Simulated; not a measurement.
# ReRu: structure types compared, part 3 of 3

Aim: relax 2 candidate structures of ReRu by the same steps and rank them by energy.

DFT PBE, scalar-relativistic, plane waves, PAW. The steps go on from the part before.

**8. A loose first relaxation (candidate B)**

The input, input.yaml:

```yaml
crystal:
  lattice:
    - [3.5584937776, 0.0, 0.0]
    - [0.0, 3.5584937776, 0.0]
    - [0.0, 0.0, 4.4964663222]
  atoms:
    - { symbol: Re, position: [0.0, 0.5, 0.2351] }
    - { symbol: Re, position: [0.5, 0.0, 0.7649] }
    - { symbol: Ru, position: [0.0, 0.0, 0.0] }
    - { symbol: Ru, position: [0.5, 0.5, 0.0] }
basis:
  ecutwfc: 420
kpoints:
  mp_grid: { grid: [6, 6, 4] }
hamiltonian:
  xc: pbe
scf:
  occupations: { method: gaussian, width: 0.1 }
  lower_state_search: "off"
output:
  forces: true
  stress: true
  eigenvalues: true
relax:
  adjacent_minimum: "off"
  f_tol: 0.04
  max_steps: 70
  cell: { stress_tol: 0.4 }
```

Started as:

```sh
dft run input.yaml --threads 1 --pin off --max-ram 2560MiB --backend cpu --events-out ev --progress --plain --runs-dir out
```

What it wrote:

```text
Warning: RAYON_NUM_THREADS=1 ignored (pool sized by the plan → 1); use --threads N
Engine: dft, aarch64-unknown-linux-gnu
Pseudopotentials: kind: paw
Pseudopotential: Re, paw, valence charge 15, recommended cutoff 420 eV (normal), Re.paw
Pseudopotential: Ru, paw, valence charge 16, recommended cutoff 420 eV (normal), Ru.paw
Functional definition: PBE
  parameter kappa = 0.804
  parameter beta = 0.06672455060314922
  exchange = pbe_x(kappa = kappa, mu = beta*pi^2/3)
  correlation = pbe_c(beta = beta)
Crystal: 4 atoms, lattice volume = 56.938 Å³
Basis set: ecut = 420 eV, 1107 PW (Γ), exchange–correlation on 48×48×64 points (8 copies of the dense FFT grid, shifted against one another)
Bands: 38, of which v1, the nominal top of the filled ones, is band 31 counted from 1 (30 counted from 0)
Symmetry: 16 space group operations
Space group: P4/nmm (ITA 129), of the structure as read, at distance tolerance 3.8e-5 Å
k-points: 30 of 144
Non-local potential: Re, projectors of the file, l = 0: 3, l = 1: 2, l = 2: 2, l = 3: 1
Non-local potential: Ru, projectors of the file, l = 0: 3, l = 1: 2, l = 2: 2, l = 3: 1
PAW form: soft (Blöchl's): semilocal exchange-correlation on the pseudo side does not see the compensation charge
PAW one-centre angular grid: Re, 590 points (default); XC on 64 Gauss nodes
PAW one-centre angular grid: Ru, 590 points (default); XC on 64 Gauss nodes
Initial density: superposition of atomic densities (neutral atoms: chi_scale 0, normalization atom), corrected by the library's trained network
Initial wavefunctions: pseudopotential atomic-orbital guess
Functional: x = pbe(κ = 0.804, μ = 0.2195149727645171), c = pbe(β = 0.06672455060314922)
SCF iter   1: F=—  HF=-33472.744000 eV  |F-HF|=—  |Δ(HF+E_count)|=         —  Δρ=2.03e-2  dr2=1.14e-1  ethr=1.77e-3  ⟨swp⟩=6.0  Hψ=4267  notcnv=0
preconditioner: auto → Resta (q_TF=auto, 2.767 Å⁻¹)  ε∞=13.6  [insulator: Δε(μ)=0.119 eV  Ē_g=7.587 eV  σ=0.100 eV  W_gap=0.50  n_scr=18 (ndim 8)  ℏωp=27.0 eV  f_vac=0.000  D(μ)=1.05/eV (n_scr^D=6)  ε∞_Penn≈13.6]
SCF iter   2: F=—  HF=-33472.716177 eV  |F-HF|=—  |Δ(HF+E_count)|=   2.78e-2  Δρ=1.10e-2  dr2=3.72e-2  ethr=1.83e-4  ⟨swp⟩=1.2  Hψ=1386  notcnv=0
SCF iter   3: F=—  HF=-33472.702725 eV  |F-HF|=—  |Δ(HF+E_count)|=   1.35e-2  Δρ=1.33e-3  dr2=7.48e-4  ethr=6.00e-5  ⟨swp⟩=2.0  Hψ=1960  notcnv=0
SCF iter   4: F=—  HF=-33472.702734 eV  |F-HF|=—  |Δ(HF+E_count)|=   8.70e-6  Δρ=3.00e-4  dr2=4.24e-5  ethr=1.21e-6  ⟨swp⟩=2.1  Hψ=1539  notcnv=0
SCF iter   5: F=—  HF=-33472.702758 eV  |F-HF|=—  |Δ(HF+E_count)|=   2.38e-5  Δρ=7.29e-5  dr2=1.75e-6  ethr=6.83e-8  ⟨swp⟩=2.2  Hψ=1683  notcnv=0  defer=4
SCF iter   6: F=-33472.702758 eV  HF=-33472.702758 eV  |F-HF|=2.88e-8  |Δ(HF+E_count)|=   7.37e-7  Δρ=1.45e-5  dr2=7.79e-8  ethr=1.61e-10  ⟨swp⟩=7.9  Hψ=5741  notcnv=0
SCF 1 converged in 6 iterations: F = -33472.702758 eV  dr2 = 7.79e-8
relax step   1: F+E_penalty+E_count = -33472.70275829 eV  Δ(F+E_penalty+E_count) = +0.000e0 eV  max|allowed force component| = 2.443e1 eV/Å  Δτ_max = 0.0000 Å  P = +209.520 GPa  Ω = 56.938 Å³  (6 SCF iters, dr2 threshold 1.00e-7 eV, accepted)
Crystal: 4 atoms, lattice volume = 64.045 Å³
Basis set: ecut = 420 eV, 1239 PW (Γ), exchange–correlation on 48×48×64 points (8 copies of the dense FFT grid, shifted against one another)
Initial density: handed on by an earlier stage of this run
Initial wavefunctions: those handed on with the density
SCF iter   1: F=—  HF=-33485.641854 eV  |F-HF|=—  |Δ(HF+E_count)|=         —  Δρ=4.27e-2  dr2=2.44e0  ethr=3.10e-3  ⟨swp⟩=5.7  Hψ=4125  notcnv=0  defer=2
preconditioner: auto → Kerker (q_TF=auto, 2.714 Å⁻¹)  [metal: Δε(μ)=0.070 eV  Ē_g=5.922 eV  σ=0.100 eV  W_gap=0.36  n_scr=18 (ndim 8)  ℏωp=25.4 eV  f_vac=0.000  D(μ)=3.75/eV (n_scr^D=36)]
SCF iter   2: F=—  HF=-33485.384523 eV  |F-HF|=—  |Δ(HF+E_count)|=   2.57e-1  Δρ=2.15e-2  dr2=7.56e-1  ethr=3.10e-3  ⟨swp⟩=2.0  Hψ=1521  notcnv=0  defer=48
SCF iter   3: F=—  HF=-33485.251802 eV  |F-HF|=—  |Δ(HF+E_count)|=   1.33e-1  Δρ=3.92e-3  dr2=2.05e-2  ethr=1.22e-3  ⟨swp⟩=2.0  Hψ=1583  notcnv=0  defer=50
SCF iter   4: F=—  HF=-33485.246756 eV  |F-HF|=—  |Δ(HF+E_count)|=   5.05e-3  Δρ=8.58e-4  dr2=3.75e-4  ethr=3.31e-5  ⟨swp⟩=2.1  Hψ=1690  notcnv=0  defer=49
SCF iter   5: F=—  HF=-33485.246378 eV  |F-HF|=—  |Δ(HF+E_count)|=   3.78e-4  Δρ=2.51e-4  dr2=4.41e-5  ethr=6.05e-7  ⟨swp⟩=2.0  Hψ=1974  notcnv=0  defer=49
SCF iter   6: F=—  HF=-33485.246380 eV  |F-HF|=—  |Δ(HF+E_count)|=   1.39e-6  Δρ=6.12e-5  dr2=1.94e-6  ethr=7.11e-8  ⟨swp⟩=2.0  Hψ=1499  notcnv=0  defer=49
SCF iter   7: F=-33485.246380 eV  HF=-33485.246380 eV  |F-HF|=7.26e-9  |Δ(HF+E_count)|=   4.60e-7  Δρ=1.06e-5  dr2=4.80e-8  ethr=6.45e-10  ⟨swp⟩=9.0  Hψ=4905  notcnv=0
SCF 2 converged in 7 iterations: F = -33485.246380 eV  dr2 = 4.80e-8
relax step   2: F+E_penalty+E_count = -33485.24638000 eV  Δ(F+E_penalty+E_count) = -1.254e1 eV  max|allowed force component| = 1.050e1 eV/Å  Δτ_max = 0.1854 Å  P = +70.056 GPa  Ω = 64.045 Å³  energy of the carried Pulay correction = -7.907e-3 eV  (7 SCF iters, dr2 threshold 4.00e-7 eV, accepted)
Crystal: 4 atoms, lattice volume = 65.649 Å³
iter 1 solved again at ethr=2.90e-3 eV; its pass at ethr=3.10e-3 eV (dr2=1.80e0 eV) is discarded
SCF iter   1: F=—  HF=-33488.945505 eV  |F-HF|=—  |Δ(HF+E_count)|=         —  Δρ=3.62e-2  dr2=1.80e0  ethr=2.90e-3  ⟨swp⟩=1.0  Hψ=4897  notcnv=0
preconditioner: auto → Kerker (q_TF=auto, 2.702 Å⁻¹)  [metal: Δε(μ)=0.061 eV  Ē_g=5.140 eV  σ=0.100 eV  W_gap=0.33  n_scr=18 (ndim 8)  ℏωp=25.1 eV  f_vac=0.000  D(μ)=4.47/eV (n_scr^D=40)]
SCF iter   2: F=—  HF=-33488.811566 eV  |F-HF|=—  |Δ(HF+E_count)|=   1.34e-1  Δρ=1.97e-2  dr2=6.10e-1  ethr=2.90e-3  ⟨swp⟩=1.0  Hψ=1140  notcnv=0
SCF iter   3: F=—  HF=-33488.734776 eV  |F-HF|=—  |Δ(HF+E_count)|=   7.68e-2  Δρ=2.63e-3  dr2=1.05e-2  ethr=9.84e-4  ⟨swp⟩=2.0  Hψ=1420  notcnv=0
SCF iter   4: F=—  HF=-33488.732791 eV  |F-HF|=—  |Δ(HF+E_count)|=   1.99e-3  Δρ=6.65e-4  dr2=2.62e-4  ethr=1.70e-5  ⟨swp⟩=2.0  Hψ=1756  notcnv=0  defer=2
SCF iter   5: F=—  HF=-33488.732255 eV  |F-HF|=—  |Δ(HF+E_count)|=   5.35e-4  Δρ=1.73e-4  dr2=2.05e-5  ethr=4.22e-7  ⟨swp⟩=2.0  Hψ=1939  notcnv=0  defer=2
SCF iter   6: F=—  HF=-33488.732253 eV  |F-HF|=—  |Δ(HF+E_count)|=   1.80e-6  Δρ=3.71e-5  dr2=8.14e-7  ethr=3.31e-8  ⟨swp⟩=2.0  Hψ=1545  notcnv=0  defer=2
SCF iter   7: F=-33488.732253 eV  HF=-33488.732254 eV  |F-HF|=9.80e-9  |Δ(HF+E_count)|=   1.12e-7  Δρ=9.18e-6  dr2=6.70e-8  ethr=6.45e-10  ⟨swp⟩=6.9  Hψ=4312  notcnv=0
SCF 3 converged in 7 iterations: F = -33488.732253 eV  dr2 = 6.70e-8
relax step   3: F+E_penalty+E_count = -33488.73225350 eV  Δ(F+E_penalty+E_count) = -3.486e0 eV  max|allowed force component| = 5.605e0 eV/Å  Δτ_max = 0.1914 Å  P = +22.142 GPa  Ω = 65.649 Å³  energy of the carried Pulay correction = -9.565e-3 eV  (7 SCF iters, dr2 threshold 4.00e-7 eV, accepted)
[... from here on, the SCF cycles and remarks between the steps are left out ...]
relax step   4: F+E_penalty+E_count = -33490.51563537 eV  Δ(F+E_penalty+E_count) = -1.783e0 eV  max|allowed force component| = 3.639e0 eV/Å  Δτ_max = 0.1962 Å  P = +3.374 GPa  Ω = 63.942 Å³  energy of the carried Pulay correction = -7.798e-3 eV  (7 SCF iters, dr2 threshold 4.00e-7 eV, accepted)
relax step   5: F+E_penalty+E_count = -33491.86625689 eV  Δ(F+E_penalty+E_count) = -1.351e0 eV  max|allowed force component| = 2.485e0 eV/Å  Δτ_max = 0.1924 Å  P = +0.537 GPa  Ω = 60.691 Å³  energy of the carried Pulay correction = -4.294e-3 eV  (7 SCF iters, dr2 threshold 4.00e-7 eV, accepted)
relax step   6: F+E_penalty+E_count = -33492.82461464 eV  Δ(F+E_penalty+E_count) = -9.584e-1 eV  max|allowed force component| = 1.774e0 eV/Å  Δτ_max = 0.1836 Å  P = +7.031 GPa  Ω = 57.427 Å³  energy of the carried Pulay correction = -5.747e-4 eV  (6 SCF iters, dr2 threshold 4.00e-7 eV, accepted)
relax step   7: F+E_penalty+E_count = -33493.33743966 eV  Δ(F+E_penalty+E_count) = -5.128e-1 eV  max|allowed force component| = 7.383e-1 eV/Å  Δτ_max = 0.1180 Å  P = +5.939 GPa  Ω = 56.767 Å³  energy of the carried Pulay correction = +2.022e-4 eV  (6 SCF iters, dr2 threshold 4.00e-7 eV, accepted)
relax step   8: F+E_penalty+E_count = -33493.42746825 eV  Δ(F+E_penalty+E_count) = -9.003e-2 eV  max|allowed force component| = 4.219e-1 eV/Å  Δτ_max = 0.0610 Å  P = +2.632 GPa  Ω = 57.064 Å³  energy of the carried Pulay correction = -1.485e-4 eV  (6 SCF iters, dr2 threshold 4.00e-7 eV, accepted)
relax step   9: F+E_penalty+E_count = -33493.45003025 eV  Δ(F+E_penalty+E_count) = -2.256e-2 eV  max|allowed force component| = 3.776e-3 eV/Å  Δτ_max = 0.0625 Å  P = -3.626 GPa  Ω = 58.065 Å³  energy of the carried Pulay correction = -1.319e-3 eV  (6 SCF iters, dr2 threshold 4.00e-7 eV, accepted)
relax step  10: F+E_penalty+E_count = -33493.45945822 eV  Δ(F+E_penalty+E_count) = -9.428e-3 eV  max|allowed force component| = 3.247e-3 eV/Å  Δτ_max = 0.0002 Å  P = -0.144 GPa  Ω = 57.454 Å³  energy of the carried Pulay correction = -6.065e-4 eV  (6 SCF iters, dr2 threshold 4.00e-7 eV, accepted)
Basis set: ecut = 420 eV, 1141 PW (Γ), exchange–correlation on 54×54×54 points (8 copies of the dense FFT grid, shifted against one another)
Initial wavefunctions: pseudopotential atomic-orbital guess (no wavefunctions were taken with the density)
iter 1 solved again at ethr=1.65e-7 eV; its pass at ethr=3.10e-3 eV (dr2=1.02e-4 eV) is discarded
SCF iter   1: F=—  HF=-33493.465591 eV  |F-HF|=—  |Δ(HF+E_count)|=         —  Δρ=8.01e-4  dr2=2.69e-5  ethr=1.65e-7  ⟨swp⟩=3.0  Hψ=6452  notcnv=0
preconditioner: auto → Kerker (q_TF=auto, 2.763 Å⁻¹)  [metal: Δε(μ)=0.015 eV  Ē_g=5.170 eV  σ=0.100 eV  W_gap=0.08  n_scr=18 (ndim 8)  ℏωp=26.8 eV  f_vac=0.000  D(μ)=4.13/eV (n_scr^D=32)]
SCF iter   2: F=—  HF=-33493.465846 eV  |F-HF|=—  |Δ(HF+E_count)|=   2.56e-4  Δρ=4.12e-4  dr2=6.87e-6  ethr=4.34e-8  ⟨swp⟩=1.0  Hψ=1140  notcnv=0
SCF iter   3: F=—  HF=-33493.465930 eV  |F-HF|=—  |Δ(HF+E_count)|=   8.35e-5  Δρ=3.42e-5  dr2=1.45e-7  ethr=1.11e-8  ⟨swp⟩=2.3  Hψ=1700  notcnv=0
SCF iter   4: F=—  HF=-33493.465935 eV  |F-HF|=—  |Δ(HF+E_count)|=   5.13e-6  Δρ=2.99e-6  dr2=1.45e-9  ethr=2.34e-10  ⟨swp⟩=2.5  Hψ=1796  notcnv=0
iter 5 did not close the SCF: its close was put off for the readings that it lacked (scf_convergence_deferred on its scf_iter line)
SCF iter   5: F=-33493.465935 eV  HF=-33493.465935 eV  |F-HF|=2.91e-11  |Δ(HF+E_count)|=   2.27e-9  Δρ=3.52e-7  dr2=5.11e-11  ethr=2.34e-12  ⟨swp⟩=2.3  Hψ=2009  notcnv=0
SCF iter   6: F=-33493.465935 eV  HF=-33493.465935 eV  |F-HF|=0.00e0  |Δ(HF+E_count)|=  1.46e-11  Δρ=9.44e-8  dr2=8.80e-12  ethr=1.00e-12  ⟨swp⟩=2.0  Hψ=2793  notcnv=0
SCF 11 converged in 6 iterations: F = -33493.465935 eV  dr2 = 8.80e-12
relax step  11: F+E_penalty+E_count = -33493.46593510 eV  Δ(F+E_penalty+E_count) = -6.477e-3 eV  max|allowed force component| = 3.244e-3 eV/Å  Δτ_max = 0.0000 Å  P = +0.037 GPa  Ω = 57.454 Å³  stress off target by 2.05e-1 GPa  SCF on the basis re-selected at this cell (its energy is not comparable with the rows above)  (6 SCF iters)
basis re-selected at this cell: Δ(F+E_penalty+E_count) = -6.477e-3 eV, ΔP = +0.181 GPa vs the last step (what re-selecting the basis moved, of the pressure what is left beyond the Pulay correction that the steps carried, after the strain that the cell walked since its last selection, with what the two solves' SCF thresholds leave and, on support functions, any second-order correction that the steps lacked; it is no measure of the basis error at this ecutwfc). The dense FFT grid was sized anew with the basis: this SCF ran on 27×27×27 points, the steps before it on 24×24×32, so part of this shift can come from that change (see relax.cell in the input reference). This SCF's stress stands 2.05e-1 GPa from its target on what of the cell is left free (relax.cell.stress_tol is 4.00e-1 GPa) and its largest allowed force component is 3.24e-3 eV/Å (relax.f_tol is 4.00e-2 eV/Å): within both
SCF converged after 6 iterations
Free energy (F): -33493.465935 eV
Harris-Foulkes:  -33493.465935 eV  (|F-HF|=0.00e0)
Internal energy: -33493.445258 eV  (E = F + TS)
E sigma→0 (E₀):  -33493.455596 eV
Entropy (-TS):   -0.020677 eV (-5.169 meV/atom)
Fermi energy:    23.433056 eV
--- Per-component energies (eV) ---
  E_band       = -271.222337
  E_kinetic    = 2107.903954
  E_local      = -4116.540275  (includes V_loc(G=0)·N_el)
  E_nonlocal   = 783.346950
  E_hartree    = 1384.989494
  E_xc         = -1188.504921
  E_vxc        = -1085.952437  (∫ρ·V_xc dr)
  E_paw        = -24239.275517  (= ΣΔE_a)
  E_vpaw       = -729.959090  (= ΣTr[D̂ρ^β])
  E_aug_tail   = -0.000508  (compensation charges beyond the density's cutoff)
  E_ewald      = -8225.364436
  E_smearing   = -0.020677  (= −TS)
  E_closure    = 0.000000  (closes the sum)
  Σ components = -33493.465935   (vs F -33493.465935, Δ=0.00e0)
--- Forces (eV/Å), atoms counted from 1 ---
  atom   1  Re     0.00000000     0.00000000     0.00324371
  atom   2  Re     0.00000000     0.00000000    -0.00324371
  atom   3  Ru     0.00000000     0.00000000     0.00000000
  atom   4  Ru     0.00000000     0.00000000    -0.00000000
  max |Σ_I F_I| component: 8.13e-20 eV/Å
--- Stress (GPa, compression-positive) ---
        0.157661       0.000000       0.000000
        0.000000       0.157661       0.000000
        0.000000       0.000000      -0.205003
  P = ⅓ Tr σ = 0.0368 GPa (0.368 kbar)
--- Band table (eV; the first three rows and the last of 30) ---
  k-point 0: bands = ["-56.7550", "-56.6703", "-49.2686", "-49.1758", "-19.5981", "-19.5611", "-19.5611", "-19.2314", "-19.0502", "-19.0502", "-18.7364", "-18.7364", "-18.5196", "-18.3811", "-18.2328", "-18.2328", "14.3540", "16.8380", "17.0327", "17.0926", "17.6231", "17.6300", "17.6300", "21.1595", "21.1595", "21.2854", "23.6764", "23.9561", "25.4415", "25.5407", "26.4812", "26.5540", "26.5540", "26.6048", "26.6570", "26.7257", "26.7257", "26.8476"]
  k-point 1: bands = ["-56.7545", "-56.6702", "-49.2694", "-49.1756", "-19.4983", "-19.4983", "-19.4920", "-19.2382", "-19.0261", "-19.0261", "-18.8056", "-18.8056", "-18.5282", "-18.5116", "-18.2593", "-18.2593", "15.1837", "17.4861", "17.5109", "17.7996", "18.0352", "18.2848", "18.2848", "20.5732", "21.6562", "21.6562", "23.0538", "23.0538", "23.1044", "23.8604", "24.2474", "24.3532", "25.4040", "25.5214", "25.5214", "25.5434", "26.2087", "28.0655"]
  k-point 2: bands = ["-56.7541", "-56.6701", "-49.2702", "-49.1754", "-19.4197", "-19.4197", "-19.3474", "-19.2449", "-19.0002", "-19.0002", "-18.8907", "-18.8907", "-18.6805", "-18.5368", "-18.2875", "-18.2875", "16.4704", "17.9991", "18.4127", "18.7942", "19.0744", "19.2580", "20.0611", "20.0611", "20.2734", "20.2734", "21.8954", "22.4072", "22.6571", "22.6571", "22.8017", "23.8830", "23.8830", "23.8894", "24.0950", "25.5460", "25.8876", "28.0699"]
  k-point 29: bands = ["-56.7116", "-56.7116", "-49.2221", "-49.2221", "-19.6535", "-19.6535", "-19.5982", "-19.5982", "-18.9571", "-18.9571", "-18.6490", "-18.6490", "-18.4107", "-18.4107", "-18.2256", "-18.2256", "16.8098", "16.8098", "17.3662", "17.3662", "20.9322", "20.9322", "20.9928", "20.9928", "21.0237", "21.0237", "21.2670", "21.2670", "23.9062", "23.9062", "24.1222", "24.1222", "25.4165", "25.4165", "25.9465", "25.9465", "26.5252", "26.5252"]
--- Relaxed structure (10 steps of the walk, 10 accepted, 1 SCFs on fresh bases) ---
  F+E_penalty+E_count = -33493.46593510 eV   max|allowed force component| = 3.244e-3 eV/Å   (the final SCF, on the basis selected at the relaxed cell)
  cell:  # Å, volume = 57.4537 Å³
    - [3.866206414527215, -3.874640100317091e-33, 0.0]
    - [-3.874640100317091e-33, 3.866206414527215, 0.0]
    - [0.0, 0.0, 3.8436868192582248]
  atoms:
    - { symbol: Re, position: [-2.3097009618751633e-35, 0.5, 0.49988931202687853] }
    - { symbol: Re, position: [0.5, -4.228285513731585e-37, 0.5001106879731214] }
    - { symbol: Ru, position: [2.6162516616205867e-35, 4.2282855137302415e-37, -1.5431882297546523e-18] }
    - { symbol: Ru, position: [0.5, 0.5, -1.5431882297546515e-18] }
```

Run time: 31 s. Hardware: 1 thread of Arm Neoverse V2, shared host; peak memory 0.36 GiB.

The steps of the relaxation:

| step | energy from step 1 (eV/cell) | largest force component (eV/Å) | pressure (GPa) | volume (Å³) |
| --- | --- | --- | --- | --- |
| 1 | 0.0000 | 24.4316 | 209.52 | 56.94 |
| 2 | -12.5436 | 10.5047 | 70.06 | 64.05 |
| 3 | -16.0295 | 5.6053 | 22.14 | 65.65 |
| 4 | -17.8129 | 3.6392 | 3.37 | 63.94 |
| 5 | -19.1635 | 2.4849 | 0.54 | 60.69 |
| 6 | -20.1219 | 1.7736 | 7.03 | 57.43 |
| 7 | -20.6347 | 0.7383 | 5.94 | 56.77 |
| 8 | -20.7247 | 0.4219 | 2.63 | 57.06 |
| 9 | -20.7473 | 0.0038 | -3.63 | 58.07 |
| 10 | -20.7567 | 0.0032 | -0.14 | 57.45 |
| 11 | -20.7632 | 0.0032 | 0.04 | 57.45 |

Step 1 is the start. Step 11 repeats the geometry before it on a plane-wave basis chosen anew for that cell, so its energy need not be comparable with the rows above.

|  | before | after | change |
| --- | --- | --- | --- |
| a (Å) | 3.558 | 3.866 | +8.6 % |
| b (Å) | 3.558 | 3.866 | +8.6 % |
| c (Å) | 4.496 | 3.844 | -14.5 % |
| volume (Å³/atom) | 14.23 | 14.36 | +0.9 % |
| shortest distance (Å) | 2.070 | 2.726 | +31.7 % |
| space group (0.01 Å) | P4/nmm | P4/mmm | changed |

The run keeps the 16 symmetry operations of the start, so it could not have lowered the symmetry.

**9. Full relaxation (candidate B)**

The input, input.yaml:

```yaml
crystal:
  lattice:
    - [2.7338207732, 0.0, 0.0]
    - [0.0, 2.7338207732, 0.0]
    - [0.0, 0.0, 3.8436868193]
  atoms:
    - { symbol: Re, position: [0.5, 0.5, 0.5] }
    - { symbol: Ru, position: [0.0, 0.0, 0.0] }
basis:
  ecutwfc: 420
kpoints:
  mp_grid: { grid: [20, 20, 14] }
hamiltonian:
  xc: pbe
scf:
  occupations: { method: gaussian, width: 0.1 }
output:
  forces: true
  stress: true
  eigenvalues: true
relax:
  adjacent_minimum: "off"
  f_tol: 0.01
  max_steps: 80
  cell: { stress_tol: 0.05 }
```

Started as:

```sh
dft run input.yaml --threads 1 --pin off --max-ram 2560MiB --backend cpu --events-out ev --progress --plain --runs-dir out
```

What it wrote (excerpt; [...] marks lines left out):

```text
Warning: RAYON_NUM_THREADS=1 ignored (pool sized by the plan → 1); use --threads N
[...]
Pseudopotentials: kind: paw
Pseudopotential: Re, paw, valence charge 15, recommended cutoff 420 eV (normal), Re.paw
Pseudopotential: Ru, paw, valence charge 16, recommended cutoff 420 eV (normal), Ru.paw
Functional definition: PBE
[...]
Crystal: 2 atoms, lattice volume = 28.727 Å³
[...]
--- Relaxed structure (3 steps of the walk, 3 accepted, 1 SCFs on fresh bases) ---
  F+E_penalty+E_count = -16746.73605530 eV   max|allowed force component| = 6.607e-30 eV/Å   (the final SCF, on the basis selected at the relaxed cell)
  cell:  # Å, volume = 28.7299 Å³
    - [2.7293752901103976, 8.595764428104883e-35, 0.0]
    - [8.595764428104883e-35, 2.7293752901103976, 0.0]
    - [0.0, 0.0, 3.856620439690831]
  atoms:
    - { symbol: Re, position: [0.5, 0.5, 0.49999999999999994] }
    - { symbol: Ru, position: [-1.3759431340586024e-37, 8.599644587866265e-39, 0.0] }
```

It took 49 s on 1 thread of Arm Neoverse V2, shared host; peak memory 0.54 GiB.

Relaxation path:

```csv
step,E - E(step 1) (eV/cell),largest force component (eV/Å),pressure (GPa),volume (Å³)
1,0.0000,0.0000,0.02,28.73
2,-0.0001,0.0000,0.02,28.73
3,-0.0004,0.0000,-0.01,28.73
4,-0.0004,0.0000,-0.01,28.73
```

Step 1 is the start. Step 4 repeats the geometry before it on a plane-wave basis chosen anew for that cell, so its energy need not be comparable with the rows above.

|  | before | after | change |
| --- | --- | --- | --- |
| a (Å) | 2.734 | 2.729 | -0.2 % |
| b (Å) | 2.734 | 2.729 | -0.2 % |
| c (Å) | 3.844 | 3.857 | +0.3 % |
| volume (Å³/atom) | 14.36 | 14.36 | 0.0 % |
| shortest distance (Å) | 2.726 | 2.728 | +0.1 % |
| space group (0.01 Å) | P4/mmm | P4/mmm | same |

Forces and stress were held to the start's 16 operations: a distortion of lower symmetry was not tested.

**10. What came out**

What follows sums up all 3 parts. Changes of volume or cell count from the first structure of part 1.

Formation energies count from the elements, computed with the same settings in runs not shown here.

| candidate | start | space group at the end | atoms | volume (Å³/atom) | energy above the lowest (meV/atom) | gap on the mesh (eV) | formation energy (eV/atom) |
| --- | --- | --- | --- | --- | --- | --- | --- |
| B | litharge type (P4/nmm, No. 129) | P4/mmm | 2 | 14.36 | 0.0 | 0.00 | +0.017 |
| A | CuPt (L1_1) type (R-3m, No. 166) | R-3m | 2 | 14.41 | 32.0 | 0.00 | +0.049 |

In words: The lowest is B, in P4/mmm; A follows 32 meV/atom higher. The ranking holds among these candidates alone. Candidate B ended in another space group than at the start: P4/nmm to P4/mmm. The lowest formation energy here, +0.02 eV/atom, is positive, so the elements lie lower than the structures tried; another structure of the compound can lie lower. The runs treat Re without spin-orbit coupling. Where forces pass 15 eV/Å atoms stand far too close, the PAW spheres overlap strongly and those numbers are rough.
